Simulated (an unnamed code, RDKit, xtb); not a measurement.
# C3H7AlBN: which of the isomers drawn lies lowest?, part 2 of 3

A sample of isomers of C3H7AlBN is drawn. Aim: find which of them has the lowest free energy at 298.15 K, then its properties. The sample is small against all isomers, and the most stable one of this formula need not be in it.

xtb, the unnamed code and PySCF; isolated molecules. Earlier steps stand in the parts before.

## Step 6: Third filter: density-functional geometries

4 candidates are relaxed at PBE0-D3(BJ)/def2-SVP (chosen among the lowest in one piece, one conformer a pattern). The first, c433a:

input.yaml reads:

```yaml
crystal:
  periodic: [false, false, false]
  atoms:
    - {symbol: C, position_ang: [1.578828, -2.224478, 3.447186]}
    - {symbol: C, position_ang: [1.269840, -1.335023, 2.533462]}
    - {symbol: C, position_ang: [-0.682706, -0.101374, -1.209473]}
    - {symbol: Al, position_ang: [0.302479, 0.520104, 0.396135]}
    - {symbol: B, position_ang: [0.701041, -3.435554, 3.650887]}
    - {symbol: "N", position_ang: [0.917169, -0.569594, 1.677043]}
    - {symbol: H, position_ang: [0.992648, -4.219054, 4.470714]}
    - {symbol: H, position_ang: [-0.254966, -3.589417, 2.990631]}
    - {symbol: H, position_ang: [2.465062, -2.055489, 4.038590]}
    - {symbol: H, position_ang: [0.628992, 1.985974, 0.705660]}
    - {symbol: H, position_ang: [-0.051350, -0.688001, -1.886790]}
    - {symbol: H, position_ang: [-1.515918, -0.757036, -0.929925]}
    - {symbol: H, position_ang: [-1.103504, 0.719006, -1.799240]}
basis:
  gaussian: {orbitals: def2-SVP}
hamiltonian: {xc: {name: PBE0}, dispersion: d3bj}
scf: {lower_state_search: off}
relax: {f_tol: 0.006}
```

Run with:

```sh
$ dft run input.yaml --threads 2 --pin off --max-ram 5220MiB --events-out events.jsonl --progress --plain --runs-dir runs
```

What it wrote:

```text
Warning: RAYON_NUM_THREADS=2 ignored (pool sized by the plan → 2); use --threads N
The last accepted step is kept in runs//last_step.txt (removed where the run ends without a failure and the disk answers)
Functional definition: PBE0
  name "PBE0"
  parameter a = 0.25
  parameter kappa = 0.804
  parameter beta = 0.06672455060314922
  exchange = (1 - a)*pbe_x(kappa = kappa, mu = beta*pi^2/3) + a*exact_x
  correlation = pbe_c(beta = beta)
these checks for a lower state are left out or cut short: stability, starts, cluster_reference, orbital_swaps, neighbouring_geometries, increment
1370 factors; integrals over basis functions are off by at most 3.4e-4 eV
mean field evaluation 1: about -11962.6313 eV, gradient 6.2e1 eV
mean field evaluation 2: about -11959.2617 eV, gradient 7.0e1 eV
mean field evaluation 4: about -11972.1111 eV, gradient 4.4e0 eV
mean field evaluation 8: about -11972.1921 eV, gradient 6.9e-2 eV
mean field evaluation 16: about -11972.1922 eV, gradient 2.8e-5 eV
mean field -11972.19215343 eV, -439.9699465953 hartree, gradient 1.6e-6 eV, S^2 0.000000; 0 other end points of the search recorded, 0 dependent functions left out
the calculation of the forces begins
reference -11972.19219096 eV, -439.9699479743 hartree; 25, 25 occupied and 98, 98 virtual orbitals, 1370 factors
relax step   1: F+E_penalty+E_count = -11972.40735423 eV  Δ(F+E_penalty+E_count) = +0.000e0 eV  max|allowed force component| = 1.915e0 eV/Å  Δτ_max = 0.0000 Å  (16 SCF iters, accepted)
these checks for a lower state are left out or cut short: stability, starts, cluster_reference, orbital_swaps, neighbouring_geometries, increment
1370 factors; integrals over basis functions are off by at most 3.8e-4 eV
mean field -11972.31835354 eV, -439.9745843637 hartree, gradient 2.3e-6 eV, S^2 0.000000; 0 other end points of the search recorded, 0 dependent functions left out
the calculation of the forces begins
reference -11972.31839147 eV, -439.9745857577 hartree; 25, 25 occupied and 98, 98 virtual orbitals, 1370 factors
relax step   2: F+E_penalty+E_count = -11972.53403073 eV  Δ(F+E_penalty+E_count) = -1.267e-1 eV  max|allowed force component| = 7.142e-1 eV/Å  Δτ_max = 0.1339 Å  (21 SCF iters, accepted)
these checks for a lower state are left out or cut short: stability, starts, cluster_reference, orbital_swaps, neighbouring_geometries, increment
1370 factors; integrals over basis functions are off by at most 3.9e-4 eV
mean field evaluation 32: about -11972.3270 eV, gradient 1.6e-6 eV
mean field -11972.32698377 eV, -439.9749015188 hartree, gradient 2.3e-6 eV, S^2 0.000000; 0 other end points of the search recorded, 0 dependent functions left out
the calculation of the forces begins
reference -11972.32702196 eV, -439.9749029222 hartree; 25, 25 occupied and 98, 98 virtual orbitals, 1370 factors
relax step   3: F+E_penalty+E_count = -11972.54273653 eV  Δ(F+E_penalty+E_count) = -8.706e-3 eV  max|allowed force component| = 7.084e-1 eV/Å  Δτ_max = 0.0960 Å  (21 SCF iters, accepted)
[... from here on, the SCF cycles and remarks between the steps are left out ...]
relax step   4: F+E_penalty+E_count = -11972.56721394 eV  Δ(F+E_penalty+E_count) = -2.448e-2 eV  max|allowed force component| = 3.536e-1 eV/Å  Δτ_max = 0.1759 Å  (21 SCF iters, accepted)
relax step   5: F+E_penalty+E_count = -11972.58323713 eV  Δ(F+E_penalty+E_count) = -1.602e-2 eV  max|allowed force component| = 4.242e-1 eV/Å  Δτ_max = 0.2000 Å  (20 SCF iters, accepted)
relax step   6: F+E_penalty+E_count = -11972.59052391 eV  Δ(F+E_penalty+E_count) = -7.287e-3 eV  max|allowed force component| = 1.174e-1 eV/Å  Δτ_max = 0.0617 Å  (22 SCF iters, accepted)
relax step   7: F+E_penalty+E_count = -11972.59061878 eV  Δ(F+E_penalty+E_count) = -9.487e-5 eV  max|allowed force component| = 1.197e-1 eV/Å  Δτ_max = 0.0554 Å  (22 SCF iters, accepted)
relax step   8: F+E_penalty+E_count = -11972.59235006 eV  Δ(F+E_penalty+E_count) = -1.731e-3 eV  max|allowed force component| = 1.428e-2 eV/Å  Δτ_max = 0.0253 Å  (22 SCF iters, accepted)
relax step   9: F+E_penalty+E_count = -11972.59256586 eV  Δ(F+E_penalty+E_count) = -2.158e-4 eV  max|allowed force component| = 9.325e-3 eV/Å  Δτ_max = 0.0299 Å  (22 SCF iters, accepted)
relax step  10: F+E_penalty+E_count = -11972.59254240 eV  Δ(F+E_penalty+E_count) = +2.346e-5 eV  max|allowed force component| = 5.992e-2 eV/Å  Δτ_max = 0.0730 Å  (21 SCF iters, rejected (line search))
relax step  11: F+E_penalty+E_count = -11972.59275654 eV  Δ(F+E_penalty+E_count) = -1.907e-4 eV  max|allowed force component| = 9.773e-3 eV/Å  Δτ_max = 0.0357 Å  (22 SCF iters, accepted)
relax step  12: F+E_penalty+E_count = -11972.59241669 eV  Δ(F+E_penalty+E_count) = +3.399e-4 eV  max|allowed force component| = 9.620e-2 eV/Å  Δτ_max = 0.0985 Å  (21 SCF iters, rejected (line search))
relax step  13: F+E_penalty+E_count = -11972.59288289 eV  Δ(F+E_penalty+E_count) = -1.263e-4 eV  max|allowed force component| = 2.653e-2 eV/Å  Δτ_max = 0.0386 Å  (22 SCF iters, accepted)
relax step  14: F+E_penalty+E_count = -11972.59229970 eV  Δ(F+E_penalty+E_count) = +5.832e-4 eV  max|allowed force component| = 8.791e-2 eV/Å  Δτ_max = 0.0488 Å  (22 SCF iters, rejected (line search))
relax step  15: F+E_penalty+E_count = -11972.59306222 eV  Δ(F+E_penalty+E_count) = -1.793e-4 eV  max|allowed force component| = 1.092e-2 eV/Å  Δτ_max = 0.0238 Å  (14 SCF iters, accepted)
relax step  16: F+E_penalty+E_count = -11972.59314876 eV  Δ(F+E_penalty+E_count) = -8.655e-5 eV  max|allowed force component| = 2.177e-2 eV/Å  Δτ_max = 0.0242 Å  (22 SCF iters, accepted)
relax step  17: F+E_penalty+E_count = -11972.59321026 eV  Δ(F+E_penalty+E_count) = -6.149e-5 eV  max|allowed force component| = 3.808e-2 eV/Å  Δτ_max = 0.0241 Å  (22 SCF iters, accepted)
relax step  18: F+E_penalty+E_count = -11972.59328889 eV  Δ(F+E_penalty+E_count) = -7.863e-5 eV  max|allowed force component| = 3.677e-2 eV/Å  Δτ_max = 0.0130 Å  (13 SCF iters, accepted)
relax step  19: F+E_penalty+E_count = -11972.59343573 eV  Δ(F+E_penalty+E_count) = -1.468e-4 eV  max|allowed force component| = 4.821e-2 eV/Å  Δτ_max = 0.0451 Å  (21 SCF iters, accepted)
relax step  20: F+E_penalty+E_count = -11972.59290941 eV  Δ(F+E_penalty+E_count) = +5.263e-4 eV  max|allowed force component| = 9.122e-2 eV/Å  Δτ_max = 0.0457 Å  (22 SCF iters, rejected (line search))
relax step  21: F+E_penalty+E_count = -11972.59358651 eV  Δ(F+E_penalty+E_count) = -1.508e-4 eV  max|allowed force component| = 3.967e-2 eV/Å  Δτ_max = 0.0187 Å  (14 SCF iters, accepted)
relax step  22: F+E_penalty+E_count = -11972.59369601 eV  Δ(F+E_penalty+E_count) = -1.095e-4 eV  max|allowed force component| = 2.710e-2 eV/Å  Δτ_max = 0.0176 Å  (14 SCF iters, accepted)
relax step  23: F+E_penalty+E_count = -11972.59381727 eV  Δ(F+E_penalty+E_count) = -1.213e-4 eV  max|allowed force component| = 1.953e-2 eV/Å  Δτ_max = 0.0265 Å  (22 SCF iters, accepted)
relax step  24: F+E_penalty+E_count = -11972.59391678 eV  Δ(F+E_penalty+E_count) = -9.951e-5 eV  max|allowed force component| = 1.841e-2 eV/Å  Δτ_max = 0.0321 Å  (22 SCF iters, accepted)
relax step  25: F+E_penalty+E_count = -11972.59398044 eV  Δ(F+E_penalty+E_count) = -6.366e-5 eV  max|allowed force component| = 1.392e-2 eV/Å  Δτ_max = 0.0212 Å  (14 SCF iters, accepted)
relax step  26: F+E_penalty+E_count = -11972.59402988 eV  Δ(F+E_penalty+E_count) = -4.944e-5 eV  max|allowed force component| = 1.516e-2 eV/Å  Δτ_max = 0.0173 Å  (13 SCF iters, accepted)
relax step  27: F+E_penalty+E_count = -11972.59337921 eV  Δ(F+E_penalty+E_count) = +6.507e-4 eV  max|allowed force component| = 1.157e-1 eV/Å  Δτ_max = 0.0832 Å  (21 SCF iters, rejected (line search))
relax step  28: F+E_penalty+E_count = -11972.59276391 eV  Δ(F+E_penalty+E_count) = +1.266e-3 eV  max|allowed force component| = 9.001e-2 eV/Å  Δτ_max = 0.0145 Å  (23 SCF iters, rejected (line search))
relax step  29: F+E_penalty+E_count = -11972.59407001 eV  Δ(F+E_penalty+E_count) = -4.013e-5 eV  max|allowed force component| = 2.413e-3 eV/Å  Δτ_max = 0.0072 Å  (14 SCF iters, accepted)
relax step  30: F+E_penalty+E_count = -11972.59412580 eV  Δ(F+E_penalty+E_count) = -5.579e-5 eV  max|allowed force component| = 1.477e-2 eV/Å  Δτ_max = 0.0283 Å  (22 SCF iters, accepted)
relax step  31: F+E_penalty+E_count = -11972.59414497 eV  Δ(F+E_penalty+E_count) = -1.917e-5 eV  max|allowed force component| = 2.387e-2 eV/Å  Δτ_max = 0.0255 Å  (22 SCF iters, accepted)
relax step  32: F+E_penalty+E_count = -11972.59416032 eV  Δ(F+E_penalty+E_count) = -1.535e-5 eV  max|allowed force component| = 2.153e-2 eV/Å  Δτ_max = 0.0080 Å  (13 SCF iters, accepted)
relax step  33: F+E_penalty+E_count = -11972.59418025 eV  Δ(F+E_penalty+E_count) = -1.993e-5 eV  max|allowed force component| = 1.302e-2 eV/Å  Δτ_max = 0.0015 Å  (13 SCF iters, accepted)
relax step  34: F+E_penalty+E_count = -11972.59419499 eV  Δ(F+E_penalty+E_count) = -1.474e-5 eV  max|allowed force component| = 2.449e-3 eV/Å  Δτ_max = 0.0043 Å  (13 SCF iters, accepted)
relax step  35: F+E_penalty+E_count = -11972.59420763 eV  Δ(F+E_penalty+E_count) = -1.264e-5 eV  max|allowed force component| = 2.480e-3 eV/Å  Δτ_max = 0.0126 Å  (13 SCF iters, accepted)
relax step  36: F+E_penalty+E_count = -11972.59417215 eV  Δ(F+E_penalty+E_count) = +3.548e-5 eV  max|allowed force component| = 2.946e-2 eV/Å  Δτ_max = 0.0430 Å  (22 SCF iters, rejected (line search))
relax step  37: F+E_penalty+E_count = -11972.59421977 eV  Δ(F+E_penalty+E_count) = -1.214e-5 eV  max|allowed force component| = 7.172e-3 eV/Å  Δτ_max = 0.0210 Å  (14 SCF iters, accepted)
relax step  38: F+E_penalty+E_count = -11972.59421603 eV  Δ(F+E_penalty+E_count) = +3.741e-6 eV  max|allowed force component| = 9.791e-3 eV/Å  Δτ_max = 0.0153 Å  (14 SCF iters, rejected (line search))
these checks for a lower state are left out or cut short: stability, starts, cluster_reference, orbital_swaps, neighbouring_geometries, increment
1370 factors; integrals over basis functions are off by at most 3.5e-4 eV
mean field -11972.37784682 eV, -439.9767707015 hartree, gradient 1.6e-6 eV, S^2 0.000000; 0 other end points of the search recorded, 0 dependent functions left out
the calculation of the forces begins
reference -11972.37788529 eV, -439.9767721152 hartree; 25, 25 occupied and 98, 98 virtual orbitals, 1370 factors
relax step  39: F+E_penalty+E_count = -11972.59422670 eV  Δ(F+E_penalty+E_count) = -6.926e-6 eV  max|allowed force component| = 3.969e-3 eV/Å  Δτ_max = 0.0076 Å  (13 SCF iters, accepted)
Total energy: -11972.59426516 eV, -439.9847239289 hartree
Atom 0 at     1.410358    -2.134505     3.559660 Å, force     0.000722     0.001595     0.000709 eV/Å
Atom 1 at     1.158970    -1.278829     2.553079 Å, force    -0.002174    -0.002449    -0.001429 eV/Å
Atom 2 at    -0.734113    -0.138220    -1.080295 Å, force    -0.002002    -0.000732    -0.003050 eV/Å
Atom 3 at     0.507299     0.524602     0.253897 Å, force    -0.000324    -0.000163    -0.001599 eV/Å
Atom 4 at     0.725184    -3.476435     3.549085 Å, force     0.000425    -0.000401    -0.000768 eV/Å
Atom 5 at     0.911631    -0.548316     1.645630 Å, force     0.001893     0.001939     0.002206 eV/Å
Atom 6 at     0.928824    -4.270629     4.439462 Å, force    -0.000070    -0.000156     0.000565 eV/Å
Atom 7 at    -0.032478    -3.765258     2.648020 Å, force    -0.000372     0.000007     0.000288 eV/Å
Atom 8 at     2.106821    -1.796132     4.333346 Å, force     0.000039    -0.000409    -0.000173 eV/Å
Atom 9 at     1.232475     1.926848     0.275601 Å, force    -0.000015     0.000096     0.000245 eV/Å
Atom 10 at    -0.255954    -0.186046    -2.073479 Å, force    -0.002130     0.000360     0.003969 eV/Å
Atom 11 at    -1.110470    -1.143276    -0.835502 Å, force     0.000913     0.003228    -0.001274 eV/Å
Atom 12 at    -1.600932     0.536259    -1.183624 Å, force     0.003096    -0.002915     0.000310 eV/Å
Dipole moment:    -0.056595     0.552675    -0.494014 e Å
Checks for a lower state left out: stability, starts, cluster_reference, orbital_swaps, neighbouring_geometries, increment
```

It took 62 s on 2 threads of Intel Xeon 6975P-C (Granite Rapids), shared host.

Energy change by step (eV): 0.0000, -0.1267, -0.1354, -0.1599, -0.1759, -0.1832, -0.1833, -0.1850, -0.1852, -0.1852, -0.1854, -0.1851, -0.1855, -0.1849, -0.1857, -0.1858, -0.1859, -0.1859, -0.1861, -0.1856, -0.1862, -0.1863, -0.1865, -0.1866, -0.1866, -0.1867, -0.1860, -0.1854, -0.1867, -0.1868.

After the run. Bond lengths: C1–C2 1.345 Å, C3–Al4 1.939 Å, C1–B5 1.507 Å, C2–N6 1.191 Å, Al4–N6 1.803 Å, B5–H7 1.210 Å, B5–H8 1.212 Å, C1–H9 1.095 Å, Al4–H10 1.579 Å, C3–H11 1.103 Å, C3–H12 1.101 Å, C3–H13 1.103 Å. Some angles: C1–C2–N6 178.1°, C2–C1–B5 118.5°, C3–Al4–N6 118.1°, C2–N6–Al4 178.5°, C2–C1–H9 116.8°, B5–C1–H9 124.7°, C3–Al4–H10 127.4°, N6–Al4–H10 114.5°, Al4–C3–H11 110.9°, Al4–C3–H12 112.2°.

(Part 2 of 3 ends here.)
